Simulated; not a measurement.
# Rb5Mg: what a guessed cell relaxes into, part 2 of 2

The task: take a trial cell of Rb5Mg to zero force and stress.

DFT PBE, scalar-relativistic, plane waves, PAW.

## Step 4: Final relaxation

The end of the coarse run is made exact in the group found at a tolerance of 0.06 Å and reduced to its primitive cell.

Contents of input.yaml:

```yaml
crystal:
  lattice:
    - [8.8993083867, 0.0, 0.0]
    - [0.0, 8.8993083867, 0.0]
    - [0.0, 0.0, 8.8993083867]
  atoms:
    - { symbol: Rb, position: [0.7668271029, 0.7668271029, 0.7668271029] }
    - { symbol: Rb, position: [0.2331728971, 0.2331728971, 0.7668271029] }
    - { symbol: Rb, position: [0.2331728971, 0.7668271029, 0.2331728971] }
    - { symbol: Rb, position: [0.7668271029, 0.2331728971, 0.2331728971] }
    - { symbol: Rb, position: [0.5, 0.5, 0.5] }
    - { symbol: Mg, position: [0.0, 0.0, 0.0] }
basis:
  ecutwfc: 420
kpoints:
  mp_grid: { grid: [4, 4, 4] }
hamiltonian:
  xc: pbe
scf:
  occupations: { method: gaussian, width: 0.1 }
output:
  forces: true
  stress: true
  eigenvalues: true
  write_density: true
  write_potential: true
  elf: true
  volumetric_format: npy
relax:
  adjacent_minimum: "off"
  f_tol: 0.01
  max_steps: 80
  cell: { stress_tol: 0.05 }
```

Run with:

```console
$ dft run input.yaml --threads 1 --pin off --max-ram 2560MiB --backend cpu --events-out ev --progress --plain --runs-dir out
```

The log of the run, cut to the lines that bear on the results:

```text
Warning: RAYON_NUM_THREADS=1 ignored (pool sized by the plan → 1); use --threads N
[...]
Pseudopotentials: kind: paw
Pseudopotential: Rb, paw, valence charge 9, recommended cutoff 420 eV (normal), Rb.paw
Pseudopotential: Mg, paw, valence charge 10, recommended cutoff 420 eV (normal), Mg.paw
Functional definition: PBE
[...]
Crystal: 6 atoms, lattice volume = 704.805 Å³
Basis set: ecut = 420 eV, 13805 PW (Γ), exchange–correlation on 120×120×120 points (8 copies of the dense FFT grid, shifted against one another)
Bands: 34, of which v1, the nominal top of the filled ones, is band 28 counted from 1 (27 counted from 0)
Symmetry: 24 space group operations
Space group: P-43m (ITA 215), of the structure as read, at distance tolerance 8.9e-5 Å
k-points: 10 of 64 (time reversal used)
[...]
--- Stress (GPa, compression-positive) ---
        0.029295      -0.000000      -0.000000
       -0.000000       0.029295      -0.000000
        0.000000      -0.000000       0.029295
  P = ⅓ Tr σ = 0.0293 GPa (0.293 kbar)
--- Band table (eV; the first three rows and the last of 10) ---
[...]
--- Relaxed structure (1 steps of the walk, 1 accepted, 1 SCFs on fresh bases) ---
  F+E_penalty+E_count = -18258.21944500 eV   max|allowed force component| = 9.735e-3 eV/Å   (the final SCF, on the basis selected at the relaxed cell)
  cell:  # Å, volume = 704.8047 Å³
    - [8.8993083867, 0.0, 0.0]
    - [0.0, 8.8993083867, 0.0]
    - [0.0, 0.0, 8.8993083867]
  atoms:
    - { symbol: Rb, position: [0.7668271029, 0.7668271029, 0.7668271029] }
    - { symbol: Rb, position: [0.23317289710000003, 0.23317289710000003, 0.7668271029] }
    - { symbol: Rb, position: [0.23317289710000003, 0.7668271029, 0.23317289710000003] }
    - { symbol: Rb, position: [0.7668271029, 0.23317289710000003, 0.23317289710000003] }
    - { symbol: Rb, position: [0.5, 0.5, 0.5] }
    - { symbol: Mg, position: [0.0, 0.0, 0.0] }
```

It took 35 s on 1 thread of Intel Xeon at 2.80GHz (Skylake/Cascade Lake), shared host; peak memory 0.74 GiB.

Step by step:

```
step  E - E(step 1) (eV/cell)  largest force component (eV/Å)  pressure (GPa)  volume (Å³)
   1                   0.0000                          0.0097            0.03       704.80
   2                   0.0000                          0.0097            0.03       704.80
```

Step 1 is the start. Step 2 repeats the geometry before it on a plane-wave basis chosen anew for that cell, so its energy need not be comparable with the rows above.

|  | before | after | change |
| --- | --- | --- | --- |
| a (Å) | 8.899 | 8.899 | 0.0 % |
| b (Å) | 8.899 | 8.899 | 0.0 % |
| c (Å) | 8.899 | 8.899 | 0.0 % |
| volume (Å³/atom) | 117.47 | 117.47 | 0.0 % |
| shortest distance (Å) | 3.594 | 3.594 | 0.0 % |
| space group (0.01 Å) | P-43m | P-43m | same |

Forces and stress were held to the start's 24 operations: a distortion of lower symmetry was not tested.

Density in a lattice plane of the grid's cell (edges 8.90 and 8.90 Å, at 0.233 of the third edge), which holds Rb.

Values in e/Å³, 12 rows by 12 columns:
```
0.02 0.03 0.08 0.13 0.04 0.01 0.01 0.01 0.01 0.01 0.01 0.02
0.02 0.08 1.09 1.84 0.44 0.03 0.01 0.01 0.00 0.01 0.01 0.01
0.01 0.13 1.84 1.54 0.86 0.04 0.01 0.01 0.00 0.00 0.01 0.01
0.01 0.04 0.44 0.86 0.19 0.02 0.01 0.01 0.01 0.00 0.00 0.01
0.01 0.01 0.03 0.04 0.02 0.01 0.01 0.01 0.01 0.01 0.01 0.01
0.01 0.01 0.01 0.01 0.01 0.01 0.01 0.01 0.01 0.01 0.01 0.01
0.01 0.01 0.01 0.01 0.01 0.01 0.01 0.01 0.02 0.04 0.03 0.01
0.01 0.01 0.00 0.00 0.01 0.01 0.01 0.02 0.19 0.86 0.44 0.04
0.01 0.01 0.01 0.00 0.00 0.01 0.01 0.04 0.86 1.54 1.84 0.13
0.02 0.01 0.01 0.01 0.00 0.01 0.01 0.03 0.44 1.84 1.09 0.08
0.02 0.02 0.01 0.01 0.01 0.01 0.01 0.01 0.04 0.13 0.08 0.03
0.03 0.02 0.02 0.01 0.01 0.01 0.01 0.01 0.01 0.01 0.02 0.02
```
Columns run along the first of these edges and rows up along the second, over one cell in 12 and 12 even steps from the bottom left corner. Atoms in the plane (fractional): Rb at (0.23, 0.77), Rb at (0.77, 0.23).

ELF in the same plane.

Values, 12 rows by 12 columns:
```
0.45 0.08 0.20 0.44 0.14 0.03 0.18 0.22 0.14 0.14 0.26 0.47
0.11 0.20 0.86 0.82 0.80 0.07 0.11 0.23 0.13 0.10 0.15 0.26
0.04 0.44 0.82 0.20 0.87 0.11 0.13 0.30 0.16 0.10 0.10 0.14
0.04 0.14 0.80 0.87 0.57 0.05 0.26 0.36 0.25 0.16 0.13 0.14
0.13 0.03 0.07 0.11 0.05 0.16 0.30 0.32 0.36 0.30 0.23 0.22
0.25 0.18 0.11 0.13 0.26 0.30 0.24 0.30 0.26 0.13 0.11 0.18
0.13 0.22 0.23 0.30 0.36 0.32 0.30 0.16 0.05 0.11 0.07 0.03
0.04 0.14 0.13 0.16 0.25 0.36 0.26 0.05 0.57 0.87 0.80 0.14
0.04 0.14 0.10 0.10 0.16 0.30 0.13 0.11 0.87 0.20 0.82 0.44
0.11 0.26 0.15 0.10 0.13 0.23 0.11 0.07 0.80 0.82 0.86 0.20
0.45 0.47 0.26 0.14 0.14 0.22 0.18 0.03 0.14 0.44 0.20 0.08
0.64 0.45 0.11 0.04 0.04 0.13 0.25 0.13 0.04 0.04 0.11 0.45
```
Columns run along the first of these edges and rows up along the second, over one cell in 12 and 12 even steps from the bottom left corner. Atoms in the plane (fractional): Rb at (0.23, 0.77), Rb at (0.77, 0.23).

Both are smooth fields of the valence electrons: close to the nuclei they are not physical.

Maxima of ELF outside the ion cores: 0.80 beside Mg, off the lines to its neighbours, 1.6 Å from Mg.

## Step 5: Changed: symmetry.detect false

Changes to input.yaml since step 4:

```diff
@@ -12,2 +12,3 @@
     - { symbol: Mg, position: [0.0, 0.0, 0.0] }
+  symmetry: { detect: false }
 basis:
@@ -22,12 +23,3 @@
   forces: true
+  eigenvalues: true
   stress: true
-  eigenvalues: true
-  write_density: true
-  write_potential: true
-  elf: true
-  volumetric_format: npy
-relax:
-  adjacent_minimum: "off"
-  f_tol: 0.01
-  max_steps: 80
-  cell: { stress_tol: 0.05 }
```

Run with:

```console
$ dft run input.yaml --threads 1 --pin off --max-ram 2560MiB --backend cpu --events-out ev --progress --plain --runs-dir out
```

The log of the run, cut to the lines that bear on the results:

```text
Warning: RAYON_NUM_THREADS=1 ignored (pool sized by the plan → 1); use --threads N
[...]
[... 4 set-up lines as earlier in the session ...]
[...]
Crystal: 6 atoms, lattice volume = 704.805 Å³
Basis set: ecut = 420 eV, 13805 PW (Γ), exchange–correlation on 120×120×120 points (8 copies of the dense FFT grid, shifted against one another)
Bands: 34, of which v1, the nominal top of the filled ones, is band 28 counted from 1 (27 counted from 0)
Symmetry: 1 space group operations
k-points: 36 of 64 (time reversal used)
[...]
SCF iter   1: F=—  HF=-18258.258309 eV  |F-HF|=—  |Δ(HF+E_count)|=         —  Δρ=1.94e-3  dr2=3.36e-1  ethr=1.77e-3  ⟨swp⟩=11.0  Hψ=6113  notcnv=0
[...]
SCF iter   9: F=-18258.219445 eV  HF=-18258.219445 eV  |F-HF|=3.08e-8  |Δ(HF+E_count)|=   9.77e-8  Δρ=1.67e-6  dr2=6.73e-8  ethr=1.82e-10  ⟨swp⟩=13.9  Hψ=6534  notcnv=0
[...]
SCF converged after 9 iterations
Free energy (F): -18258.219445 eV
[...]
E sigma→0 (E₀):  -18258.198653 eV
Entropy (-TS):   -0.041583 eV (-6.931 meV/atom)
Fermi energy:    0.718936 eV
[...]
--- Forces (eV/Å), atoms counted from 1 ---
  atom   1  Rb     0.00974450     0.00974567     0.00974592
  atom   2  Rb    -0.00974434    -0.00974584     0.00974608
  atom   3  Rb    -0.00974439     0.00974607    -0.00974613
  atom   4  Rb     0.00974459    -0.00974591    -0.00974596
  atom   5  Rb     0.00000006     0.00000001    -0.00000001
  atom   6  Mg    -0.00000012    -0.00000006    -0.00000013
[...]
--- Stress (GPa, compression-positive) ---
        0.029290      -0.000000       0.000000
       -0.000000       0.029291       0.000000
        0.000000       0.000000       0.029291
  P = ⅓ Tr σ = 0.0293 GPa (0.293 kbar)
--- Band table (eV; the first three rows and the last of 36) ---
[...]
```

It took 49 s on 1 thread of Intel Xeon at 2.80GHz (Skylake/Cascade Lake), shared host; peak memory 1 GiB.

| run | ending | energy change | pressure (GPa) | gap (eV) | force (eV/Å) | cycles | time |
| --- | --- | --- | --- | --- | --- | --- | --- |
| step 4 | converged | 0 | 0.0 | 0.00 | 0.02 | - | 35 s |
| variant | converged | 0.0 meV/atom | 0.0 | 0.00 | 0.02 | 9 | 49 s |

With the changed use of symmetry the energy agrees within 0.5 meV/atom.

## Step 6: What came out

What follows sums up all 2 parts. Changes of volume or cell count from the first structure of part 1.

| quantity | value |
| --- | --- |
| symmetry at the end (tolerance 0.05 Å) | space group P-43m (No. 215) |
| conventional cell | a = 8.899 Å, b = 8.899 Å, c = 8.899 Å, α = 90.00°, β = 90.00°, γ = 90.00° |
| volume | 117.47 Å³/atom |
| energy over the elements | +0.39 eV/atom |
| gap on the mesh | none (metal) |

**Reading.** The space group P-43m (No. 215) is kept, and the volume per atom grows by 198.9 % from the first guess. With a positive formation energy it can't be a ground state. No finished test with a distortion of lower symmetry is shown, so the end may be a saddle point.
